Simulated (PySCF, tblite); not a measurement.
# CH₁₀GeO₂Si₂: geometry, infrared bands and NMR shifts

Wanted: the infrared bands and NMR shifts of CH₁₀GeO₂Si₂ (`CO[SiH2]O[SiH2][GeH3]`), by calculation.

Computed with tblite 0.8.0 and PySCF 2.14.0, with density-fitted response routines of our own, on a single molecule in the gas phase. Atoms are numbered from 0 throughout.

### Step 1. Starting geometry

16 atoms, charge 0, multiplicity 1; geometry from: force field or distance geometry start.

Bonds of the start (Å): C0–O1 1.37, O1–Si2 1.73, Si2–O3 1.69, O3–Si4 1.70, Si4–Ge5 2.32, C0–H6 1.13, C0–H7 1.12, C0–H8 1.11, Si2–H9 1.47, Si2–H10 1.47, Si4–H11 1.47, Si4–H12 1.45, Ge5–H13 1.55, Ge5–H14 1.56, Ge5–H15 1.53.

### Step 2. Geometry optimisation with GFN2-xTB

What the job is given:

```
{"job": {"kind": "relax", "xc": "GFN2-xTB", "basis": "xTB"}, "charge": 0, "multiplicity": 1}
C     -3.032600     0.413100     0.668500
O     -2.629200    -0.642400    -0.109400
Si    -1.080200    -1.258600     0.334900
O      0.073600    -0.019800     0.378100
Si     1.542400    -0.402100    -0.384400
Ge     3.031300     1.234000     0.325400
H     -4.075200     0.724200     0.367700
H     -3.097400     0.186000     1.766200
H     -2.401900     1.321400     0.570300
H     -0.745500    -2.312700    -0.639400
H     -1.106800    -1.926400     1.646100
H      1.369800    -0.332700    -1.838800
H      2.084100    -1.702000    -0.031300
H      4.217600     0.538700     1.037400
H      2.339900     2.194700     1.346500
H      3.502600     1.993500    -0.914500
```

Launch:

```console
> OMP_NUM_THREADS=1 python probes_run.py task.json out
```

The driver reads the jobs from task.json and runs them one after another.

The log of the run:

```text
step      E/eV     max force
  0    -568.21659    2.933
  1    -568.50788    1.661
  2    -568.67717    1.218
  3    -568.74789    0.798
  4    -568.82048    0.642
  5    -568.84994    0.605
  6    -568.90227    0.524
  7    -568.92642    0.491
  8    -568.95157    0.347
  9    -568.96527    0.352
 10    -568.97698    0.296
 11    -568.98473    0.228
 12    -568.99144    0.199
 13    -568.99952    0.271
 14    -569.01060    0.349
 15    -569.02153    0.268
 16    -569.02838    0.210
 17    -569.03223    0.175
 18    -569.03548    0.162
 19    -569.03989    0.217
 20    -569.04588    0.241
 21    -569.05231    0.211
 22    -569.05719    0.153
 23    -569.06020    0.134
 24    -569.06267    0.124
 25    -569.06532    0.145
 26    -569.06779    0.131
 27    -569.06971    0.087
 28    -569.07103    0.074
 29    -569.07199    0.061
 30    -569.07275    0.085
 31    -569.07339    0.088
 32    -569.07392    0.067
 33    -569.07436    0.049
 34    -569.07484    0.053
 35    -569.07551    0.074
 36    -569.07648    0.104
 37    -569.07769    0.099
 38    -569.07901    0.092
 39    -569.08036    0.088
 40    -569.08182    0.114
 41    -569.08349    0.145
 42    -569.08502    0.117
 43    -569.08605    0.064
 44    -569.08681    0.064
 45    -569.08771    0.099
 46    -569.08886    0.127
 47    -569.08994    0.108
 48    -569.09059    0.059
 49    -569.09093    0.037
 50    -569.09127    0.052
 51    -569.09180    0.072
 52    -569.09250    0.081
 53    -569.09310    0.059
 54    -569.09342    0.036
 55    -569.09358    0.031
 56    -569.09373    0.037
 57    -569.09394    0.041
 58    -569.09417    0.034
 59    -569.09436    0.040
 60    -569.09452    0.037
 61    -569.09471    0.050
 62    -569.09501    0.062
 63    -569.09538    0.057
 64    -569.09575    0.051
 65    -569.09615    0.048
 66    -569.09675    0.065
 67    -569.09770    0.104
 68    -569.09893    0.116
 69    -569.09998    0.076
 70    -569.10055    0.046
 71    -569.10081    0.043
 72    -569.10113    0.053
 73    -569.10161    0.066
 74    -569.10229    0.060
 75    -569.10308    0.062
 76    -569.10384    0.059
 77    -569.10445    0.071
 78    -569.10532    0.080
 79    -569.10606    0.070
 80    -569.10699    0.051
 81    -569.10771    0.090
 82    -569.10870    0.086
 83    -569.11018    0.070
 84    -569.11083    0.134
 85    -569.11168    0.082
 86    -569.11237    0.052
 87    -569.11303    0.056
 88    -569.11339    0.062
 89    -569.11380    0.046
 90    -569.11419    0.053
 91    -569.11467    0.061
 92    -569.11527    0.073
 93    -569.11588    0.084
 94    -569.11347    0.228
 95    -569.11676    0.058
 96    -569.11715    0.040
 97    -569.11801    0.106
 98    -569.11839    0.052
 99    -569.11875    0.040
100    -569.11952    0.053
101    -569.12016    0.090
102    -569.12101    0.091
103    -569.12400    0.116
104    -569.12703    0.202
105    -569.12782    0.088
106    -569.12763    0.212
107    -569.13062    0.094
108    -569.13175    0.093
109    -569.13335    0.093
110    -569.13538    0.103
111    -569.13669    0.080
112    -569.13777    0.076
113    -569.13895    0.069
114    -569.13975    0.053
115    -569.14030    0.047
116    -569.14064    0.032
117    -569.14088    0.028
118    -569.14110    0.026
119    -569.14131    0.034
120    -569.14149    0.031
121    -569.14166    0.032
122    -569.14185    0.032
123    -569.14208    0.040
124    -569.14237    0.052
125    -569.14268    0.054
126    -569.14303    0.048
127    -569.14342    0.048
128    -569.14388    0.054
129    -569.14441    0.051
130    -569.14496    0.056
131    -569.14547    0.058
132    -569.14589    0.047
133    -569.14623    0.036
134    -569.14649    0.045
135    -569.14677    0.055
136    -569.14719    0.084
137    -569.14791    0.101
138    -569.14889    0.090
139    -569.14984    0.066
140    -569.15072    0.062
141    -569.15153    0.079
142    -569.15214    0.085
143    -569.15270    0.066
144    -569.15330    0.059
145    -569.15386    0.048
146    -569.15429    0.050
147    -569.15509    0.080
148    -569.15592    0.081
149    -569.15637    0.085
150    -569.15701    0.067
151    -569.15742    0.051
152    -569.15858    0.069
153    -569.15931    0.080
154    -569.16066    0.081
155    -569.16214    0.072
156    -569.16282    0.062
157    -569.16340    0.042
158    -569.16375    0.033
159    -569.16390    0.024
160    -569.16395    0.020
161    -569.16402    0.021
162    -569.16406    0.017
163    -569.16411    0.019
164    -569.16418    0.018
165    -569.16425    0.015
166    -569.16431    0.015
167    -569.16435    0.013
168    -569.16439    0.014
169    -569.16443    0.014
170    -569.16448    0.014
171    -569.16452    0.016
172    -569.16457    0.021
173    -569.16464    0.017
174    -569.16476    0.033
175    -569.16495    0.032
176    -569.16528    0.048
177    -569.16566    0.043
178    -569.16598    0.044
179    -569.16623    0.031
180    -569.16652    0.052
181    -569.16682    0.048
182    -569.16722    0.047
183    -569.16767    0.053
184    -569.16832    0.069
185    -569.16914    0.081
186    -569.16980    0.085
187    -569.17081    0.073
188    -569.17159    0.074
189    -569.17216    0.036
190    -569.17259    0.037
191    -569.17305    0.041
192    -569.17334    0.029
193    -569.17351    0.026
194    -569.17363    0.025
195    -569.17373    0.019
196    -569.17386    0.023
197    -569.17396    0.025
198    -569.17409    0.019
199    -569.17416    0.017
200    -569.17420    0.014
201    -569.17424    0.013
202    -569.17429    0.011
203    -569.17432    0.012
204    -569.17435    0.012
205    -569.17438    0.014
206    -569.17441    0.012
207    -569.17444    0.010
208    -569.17446    0.009
```

Along the way: (not every step is listed)

| step | energy from step 0 (eV) | largest force (eV/Å) |
| --- | --- | --- |
| 0 | 0.0000 | 2.9326 |
| 1 | -0.2913 | 1.6607 |
| 2 | -0.4606 | 1.2177 |
| 3 | -0.5313 | 0.7980 |
| 4 | -0.6039 | 0.6422 |
| 5 | -0.6333 | 0.6053 |
| 6 | -0.6857 | 0.5242 |
| 7 | -0.7098 | 0.4911 |
| 8 | -0.7350 | 0.3473 |
| 27 | -0.8531 | 0.0870 |
| 46 | -0.8723 | 0.1272 |
| 65 | -0.8796 | 0.0484 |
| 84 | -0.8942 | 0.1345 |
| 103 | -0.9074 | 0.1157 |
| 122 | -0.9253 | 0.0316 |
| 141 | -0.9349 | 0.0793 |
| 160 | -0.9474 | 0.0199 |
| 179 | -0.9496 | 0.0313 |
| 198 | -0.9575 | 0.0186 |
| 203 | -0.9577 | 0.0122 |
| 204 | -0.9578 | 0.0121 |
| 205 | -0.9578 | 0.0142 |
| 206 | -0.9578 | 0.0122 |
| 207 | -0.9579 | 0.0104 |
| 208 | -0.9579 | 0.0091 |

Close pairs (by a distance rule), those that changed most:

| bond | before (Å) | after (Å) | change (Å) |
| --- | --- | --- | --- |
| O1–Si2 | 1.725 | 1.616 | -0.110 |
| O3–Si4 | 1.699 | 1.615 | -0.084 |
| Si2–O3 | 1.693 | 1.625 | -0.068 |
| Ge5–H14 | 1.563 | 1.506 | -0.057 |
| Ge5–H13 | 1.548 | 1.503 | -0.045 |
| C0–H6 | 1.129 | 1.091 | -0.038 |
| C0–H7 | 1.123 | 1.093 | -0.030 |
| Si2–H9 | 1.474 | 1.447 | -0.027 |

The next job starts from the end point, and lists it.

### Step 3. Vibrational analysis with GFN2-xTB

What the job is given:

```
{"job": {"kind": "ir", "xc": "GFN2-xTB", "basis": "xTB"}, "charge": 0, "multiplicity": 1}
C     -2.011099     0.851026     0.348417
O     -2.153782    -0.536112     0.358688
Si    -1.073141    -1.689555     0.693185
O      0.274227    -1.527828    -0.201611
Si     1.412117    -0.573600    -0.836335
Ge     1.988904     1.094335     0.692112
H     -2.853636     1.275564    -0.199885
H     -2.009513     1.246661     1.367621
H     -1.076861     1.147803    -0.143872
H     -1.755683    -2.870856     0.211778
H     -0.617853    -1.661393     2.081964
H      0.873926     0.018109    -2.066105
H      2.514870    -1.485809    -1.132421
H      3.358962     0.978225     1.299621
H      1.112196     1.246136     1.906921
H      2.008767     2.496237     0.143477
```

The log of the run:

```text
mode    cm-1     km/mol
  1      -9.5      0.38
  2      43.4      1.19
  3      62.8      0.89
  4      74.5      1.02
  5      91.5      1.71
  6     125.8      0.57
  7     174.6     14.73
  8     198.5      8.88
  9     325.3     27.39
 10     351.0     39.10
 11     352.3     43.98
 12     395.1     25.94
 13     484.1      5.48
 14     559.3     48.14
 15     584.0     52.73
 16     607.0     18.87
 17     620.6     23.27
 18     711.4    869.20
 19     738.1    180.59
 20     768.6    309.77
 21     774.7    214.72
 22     815.1    249.70
 23     852.9    132.64
 24     898.0    134.71
 25     898.9    124.78
 26    1075.4    505.19
 27    1125.1     15.26
 28    1133.8     46.20
 29    1169.2    165.04
 30    1412.2      0.86
 31    1476.3      2.93
 32    1478.2      4.04
 33    1905.7    254.59
 34    1992.3    551.78
 35    2005.2    510.79
 36    2202.6    329.21
 37    2255.2    276.97
 38    2260.1    277.60
 39    2404.6    243.53
 40    2898.4     61.27
 41    2948.0     30.43
 42    2983.9     23.03
```

Which atoms move in the most intense modes:

| cm⁻¹ | km/mol | atoms |
| --- | --- | --- |
| 711 | 869.2 | H11 24 %, H12 22 %, H10 18 %, Si4 11 % |
| 769 | 309.8 | H11 41 %, H12 41 % |
| 1075 | 505.2 | O3 74 %, Si4 10 % |
| 1992 | 551.8 | H14 51 %, H15 46 % |
| 2005 | 510.8 | H13 73 %, H15 19 % |
| 2203 | 329.2 | H11 96 % |
| 2255 | 277.0 | H12 95 % |
| 2260 | 277.6 | H10 95 % |

### Step 4. Nuclear shieldings: PBE0/pcSseg-1

Same as in step 3 but for these lines:

```diff
@@ -1,2 +1,2 @@
-{"job": {"kind": "ir", "xc": "GFN2-xTB", "basis": "xTB"}, "charge": 0, "multiplicity": 1}
+{"job": {"kind": "nmr", "xc": "PBE0", "basis": "pcSseg-1"}, "charge": 0, "multiplicity": 1}
 C     -2.011099     0.851026     0.348417
```

Level: GIAO PBE0/pcSseg-1 NMR shielding, non-relativistic, gas phase.

The log of the run:

```text
coarse grid: 60504 points
cycle   1  E = -2849.4740305503  dE = -5.082e-02  |g| = 1.257e+00  |ddm| = 3.675e+00
cycle   2  E = -2849.1752410590  dE =  2.988e-01  |g| = 1.740e+00  |ddm| = 2.109e+00
cycle   3  E = -2849.6567369266  dE = -4.815e-01  |g| = 2.305e-01  |ddm| = 1.593e+00
cycle   4  E = -2849.6650990083  dE = -8.362e-03  |g| = 7.455e-02  |ddm| = 2.012e-01
cycle   5  E = -2849.6656375196  dE = -5.385e-04  |g| = 2.001e-02  |ddm| = 5.563e-02
cycle   6  E = -2849.6657007579  dE = -6.324e-05  |g| = 6.614e-03  |ddm| = 1.723e-02
cycle   7  E = -2849.6657071622  dE = -6.404e-06  |g| = 1.013e-03  |ddm| = 5.201e-03
final grid: 124240 points
cycle   8  E = -2849.6656543082  dE = -6.157e-08  |g| = 1.246e-03  |ddm| = 2.883e-03
cycle   9  E = -2849.6656541095  dE =  1.987e-07  |g| = 1.770e-03  |ddm| = 2.166e-03
cycle  10  E = -2849.6656545280  dE = -4.185e-07  |g| = 1.814e-04  |ddm| = 1.170e-03
cycle  11  E = -2849.6656545334  dE = -5.391e-09  |g| = 4.134e-05  |ddm| = 1.540e-04
cycle  12  E = -2849.6656545337  dE = -2.492e-10  |g| = 3.381e-06  |ddm| = 3.516e-05
converged SCF energy = -2849.6656545337

GIAO shielding tensors (ppm)
atom      isotropic    diamagn.    paramagn.     s11        s22        s33       span
  0 C      132.662     247.932    -115.270    108.444    111.271    178.270     69.826
  1 O      302.876     394.896     -92.020    222.879    315.846    369.904    147.025
  2 Si     390.179     880.692    -490.514    377.401    388.291    404.844     27.443
  3 O      292.900     401.385    -108.485    216.022    300.187    362.491    146.469
  4 Si     379.024     879.345    -500.321    318.151    356.727    462.194    144.043
  5 Ge    1731.016    2759.937   -1028.921   1698.006   1731.208   1763.833     65.827
  6 H       27.551      29.030      -1.479     23.223     25.847     33.582     10.359
  7 H       27.777      30.604      -2.828     24.620     25.634     33.076      8.456
  8 H       27.826      34.309      -6.483     22.695     28.375     32.407      9.711
  9 H       27.185      28.949      -1.764     22.968     24.895     33.693     10.726
 10 H       26.757      30.530      -3.774     23.285     25.305     31.680      8.395
 11 H       25.770      29.476      -3.706     22.026     24.773     30.511      8.485
 12 H       25.943      28.075      -2.132     21.763     24.833     31.233      9.470
 13 H       28.531      29.742      -1.211     22.096     22.569     40.929     18.834
 14 H       28.400      31.860      -3.461     21.657     24.117     39.426     17.768
 15 H       28.648      30.408      -1.761     22.176     23.156     40.611     18.436
```

Run time: 59 s. Hardware: 1 thread of Arm Neoverse N1, shared host; peak memory 0.99 GiB.

The references, computed at this level on geometries of the same kind, shield at (ppm): 1H TMS 31.72, 13C TMS 186.9, 29Si TMS 349.2, 17O H2O 336.1, 73Ge GeMe4 1331. Their shielding less the atom's gives the shift. The references are single molecules in the gas phase, so shifts against H2O, NH3, PH3, H3PO4 or CFCl3 are not on the usual liquid scales and can be off by tens of ppm. Atoms listed in one row are averaged.

| atoms | environment | σ (ppm) | δ (ppm) |
| --- | --- | --- | --- |
| C0 | methyl carbon bonded to O | 132.7 | 54.3 |
| H11, H12 | hydrogen on a silicon bonded to Ge, O | 25.86 | 5.86 |
| H9, H10 | hydrogen on a silicon bonded to 2 O | 26.97 | 4.75 |
| H6, H7, H8 | hydrogen on a methyl carbon bonded to O | 27.72 | 4.00 |
| H13, H14, H15 | hydrogen on a germanium bonded to Si | 28.53 | 3.19 |
| O3 | oxygen bonded to 2 Si | 292.9 | 43.2 |
| O1 | oxygen bonded to C, Si | 302.9 | 33.2 |
| Si4 | silicon bonded to Ge, O, 2 H | 379.0 | -29.9 |
| Si2 | silicon bonded to 2 O, 2 H | 390.2 | -41.0 |
| Ge5 | germanium bonded to Si, 3 H | 1731 | -400 |

The run also stored atomic charges by several schemes (e):

| atoms | Mulliken | IAO | Hirshfeld | ESP fit |
| --- | --- | --- | --- | --- |
| C0 | -0.02 | -0.19 | -0.03 | -0.05 |
| O1 | -0.63 | -0.64 | -0.23 | -0.40 |
| Si2 | 1.02 | 1.21 | 0.45 | 0.69 |
| O3 | -0.73 | -0.89 | -0.30 | -0.43 |
| Si4 | 0.78 | 0.78 | 0.33 | 0.52 |
| Ge5 | -0.29 | 0.11 | 0.18 | 0.00 |

Mayer bond orders: C0–O1 0.89, O1–Si2 1.01, Si2–O3 0.92, O3–Si4 0.92, Si4–Ge5 0.86.

### Step 5. What came out

```
                                                              quantity                       value
                             strongest single infrared mode (GFN2-xTB)        711 cm⁻¹, 869 km/mol
                                          zero-point energy (GFN2-xTB)               63.2 kcal/mol
                                13C shifts against TMS (PBE0/pcSseg-1)                    54.3 ppm
1H shifts against TMS (PBE0/pcSseg-1, means over atoms taken as alike)  5.86, 4.75, 4.00, 3.19 ppm
                                17O shifts against H2O (PBE0/pcSseg-1)              43.2, 33.2 ppm
                               29Si shifts against TMS (PBE0/pcSseg-1)            -29.9, -41.0 ppm
                             73Ge shifts against GeMe4 (PBE0/pcSseg-1)                    -400 ppm
```

In words: The optimisation took 208 steps and gained 0.958 eV; among the close pairs (by a distance rule), O1–Si2 changed most, from 1.725 to 1.616 Å. The lowest mode is slightly imaginary (10i cm⁻¹), a soft motion within the noise of the Hessian, so the minimum is not strictly shown. The strongest single mode, at 711 cm⁻¹, is spread over several atoms, H11, H12, H10, Si4 among them. Unscaled tight-binding wavenumbers are off by several per cent, some by more. Its intensities can rank the bands wrongly. Spin-orbit coupling is left out, which matters for shieldings and couplings at and beside the heavy atoms.
